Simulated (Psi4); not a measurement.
**PbSe (SMILES [Se][Pb]): MP2/def2-TZVP (density fitting, core potential, density fitting for correlation, sweep point 3)**

Aim: the vertical electron affinity of PbSe at MP2/def2-TZVP (density fitting, core potential, density fitting for correlation, sweep point 3), from 2 runs. Input form: a Python script.

Program for the calculation: Psi4 1.11.

### Step 1. The molecule

PbSe: 2 atoms, total charge 0, spin state singlet. SMILES: `[Se][Pb]`. Geometry: a GFN2-xTB relaxation, a rough one for these elements and not checked as a minimum.

Bond lengths: Se1–Pb2 2.392 Å.

### Step 2. A single-point energy at MP2/def2-TZVP (density fitting, core potential, density fitting for correlation, sweep point 3)

File run.py:

```python
import psi4

psi4.set_memory(1600000000)
psi4.set_num_threads(1)
psi4.core.set_output_file('output.dat', False)

mol = psi4.geometry("""
Se     0.000000     0.000000     0.000000
Pb     0.000000     0.000000     2.392190
symmetry c1
""")

psi4.set_options({
    'basis': 'def2-TZVP',
    'reference': 'rhf',
    'puream': True,
    'scf_type': 'df',
    'num_frozen_docc': 13,
})

E, wfn = psi4.energy("mp2", return_wfn=True)
print(f'total energy {E:.8f} hartree = {E * 27.211386:.5f} eV')
```

The run is started by

```
python run.py
```

output.dat, cut to the lines that bear on the results:

```text
[...]
    !!!  WARNING: ECP capability is in beta. Please check occupations closely.  !!!
[...]
  Running in c1 symmetry.
[...]
  Nuclear repulsion =  165.465349149172994
[...]
  Multiplicity = 1
[...]
  Nalpha       = 28
  Nbeta        = 28
[...]
    Number of basis functions: 98
[...]
 WARNING: Atomic UHF is not converging! Try casting from a smaller basis or call Rob at CCMST.
   -------------------------
[...]
   @DF-RHF iter   1: -2590.90920789246684   -3.69936e+00   1.95022e-02 DIIS/ADIIS
[...]
   @DF-RHF iter  15: -2591.73419659460478   -1.09139e-11   6.59607e-09 DIIS
[...]
    Orbital Energies [Eh]
    ---------------------
    Doubly Occupied:
       1A   -460.788238     2A    -60.592276     3A    -54.192438
       4A    -54.192390     5A    -54.192390     6A     -8.856625
       7A     -6.588456     8A     -6.587033     9A     -6.587033
      10A     -6.211095    11A     -3.897198    12A     -3.897198
      13A     -3.888089    14A     -2.575839    15A     -2.574862
      16A     -2.574862    17A     -2.573589    18A     -2.573589
      19A     -1.119122    20A     -1.119122    21A     -1.118641
      22A     -1.110250    23A     -1.110250    24A     -0.836091
      25A     -0.583837    26A     -0.335203    27A     -0.320811
      28A     -0.320811
[...]
  @DF-RHF Final Energy: -2591.73419659460478
   => Energetics <=
    Nuclear Repulsion Energy =            165.4653491491729937
    One-Electron Energy =               -4011.7644114578611152
    Two-Electron Energy =                1254.5648657140832256
    Total Energy =                      -2591.7341965946047821
[...]
 Multipole Moments:
 ------------------------------------------------------------------------------------
     Multipole            Electronic (a.u.)      Nuclear  (a.u.)        Total (a.u.)
 ------------------------------------------------------------------------------------
 L = 1.  Multiply by 2.5417464519 to convert [e a0] to [Debye]
 Dipole X            :         -0.0000001            0.0000000           -0.0000001
 Dipole Y            :         -0.0000000            0.0000000           -0.0000000
 Dipole Z            :         85.3012980          -83.4269711            1.8743269
 Magnitude           :                                                    1.8743269
[...]
```

The script printed:

```text
total energy -2592.38941493 hartree = -70542.50903 eV
```

Run time: 3.3 s. Hardware: 1 thread of Intel Xeon Platinum 8488C (Sapphire Rapids), shared host; peak memory 0.25 GiB.

### Step 3. The doublet anion

File calc.py:

```python
import psi4

psi4.set_memory(1600000000)
psi4.set_num_threads(1)
psi4.core.set_output_file('pbse.out', False)

molecule = psi4.geometry("""
-1 2
Se     0.000000     0.000000     0.000000
Pb     0.000000     0.000000     2.392190
symmetry c1
""")

psi4.set_options({
    'basis': 'def2-TZVP',
    'reference': 'uhf',
    'puream': True,
    'scf_type': 'df',
    'num_frozen_docc': 13,
    'maxiter': 150,
})

result = psi4.energy('mp2')
print(f'total energy {result:.8f} hartree = {result * 27.211386:.5f} eV')
```

The run is started by

```
python calc.py
```

pbse.out, cut to the lines that bear on the results:

```text
[...]
    !!!  WARNING: ECP capability is in beta. Please check occupations closely.  !!!
[...]
  Running in c1 symmetry.
[...]
  Nuclear repulsion =  165.465349149172994
[...]
  Multiplicity = 2
[...]
  Nalpha       = 29
  Nbeta        = 28
[...]
    Number of basis functions: 98
[...]
 WARNING: Atomic UHF is not converging! Try casting from a smaller basis or call Rob at CCMST.
   -------------------------
[...]
   @DF-UHF iter   1: -2590.88348632111320   -3.67364e+00   1.97355e-02 ADIIS/DIIS
[...]
   @DF-UHF iter  19: -2591.75034475329994   -1.59162e-11   9.67537e-09 DIIS
[...]
   @S^2 Observed:                7.679430720E-01
[...]
    Orbital Energies [Eh]
    ---------------------
    Alpha Occupied:
       1A   -460.578810     2A    -60.383613     3A    -53.984075
       4A    -53.983866     5A    -53.983709     6A     -8.648666
       7A     -6.381179     8A     -6.379521     9A     -6.379476
      10A     -5.982362    11A     -3.669137    12A     -3.664854
      13A     -3.661156    14A     -2.369128    15A     -2.368562
      16A     -2.366329    17A     -2.365193    18A     -2.364768
      19A     -0.895833    20A     -0.888218    21A     -0.886820
      22A     -0.886805    23A     -0.880416    24A     -0.637063
      25A     -0.397738    26A     -0.156304    27A     -0.138601
      28A     -0.123991    29A     -0.032417
    Alpha Virtual:
[...]
  @DF-UHF Final Energy: -2591.75034475329994
   => Energetics <=
    Nuclear Repulsion Energy =            165.4653491491729937
    One-Electron Energy =               -4023.6981485801165945
    Two-Electron Energy =                1266.4824546776430907
    Total Energy =                      -2591.7503447533003964
  UHF NO Occupations:
  HONO-2 :   27  A 1.9970133
  HONO-1 :   28  A 1.9964121
[...]
 Multipole Moments:
 ------------------------------------------------------------------------------------
     Multipole            Electronic (a.u.)      Nuclear  (a.u.)        Total (a.u.)
 ------------------------------------------------------------------------------------
 L = 1.  Multiply by 2.5417464519 to convert [e a0] to [Debye]
 Dipole X            :          0.0000001            0.0000000            0.0000001
 Dipole Y            :         -0.0000000            0.0000000           -0.0000000
 Dipole Z            :         85.1402108          -83.4269711            1.7132398
 Magnitude           :                                                    1.7132398
[...]
```

Standard output:

```text
total energy -2592.40703794 hartree = -70542.98858 eV
```

Run time: 3.9 s. Hardware: 1 thread of Intel Xeon Platinum 8488C (Sapphire Rapids), shared host; peak memory 0.25 GiB.

### Step 4. Summary of results

At MP2/def2-TZVP (density fitting, core potential, density fitting for correlation, sweep point 3), 13 core orbitals frozen:

```
                                                                 quantity           value
                                               singlet PbSe: total energy  -2592.38941 Eh
                        singlet PbSe: HOMO energy (Hartree–Fock orbitals)        -8.73 eV
                        singlet PbSe: LUMO energy (Hartree–Fock orbitals)         0.00 eV
                      singlet PbSe: HOMO–LUMO gap (Hartree–Fock orbitals)         8.73 eV
               singlet PbSe: correlation energy (13 core orbitals frozen)      -655.2 mEh
                                              doublet anion: total energy  -2592.40704 Eh
doublet anion: HOMO energy (Hartree–Fock orbitals) (highest over α and β)        -0.88 eV
 doublet anion: LUMO energy (Hartree–Fock orbitals) (lowest over α and β)         4.77 eV
              doublet anion: correlation energy (13 core orbitals frozen)      -656.7 mEh
                         doublet anion: ⟨S²⟩ of the reference determinant           0.768
                        vertical electron affinity (to the doublet anion)        0.480 eV
```

What this shows: At fixed nuclei the extra electron is bound by 0.48 eV (46.3 kJ/mol). The basis has no diffuse functions, so the error can be as large as this value.
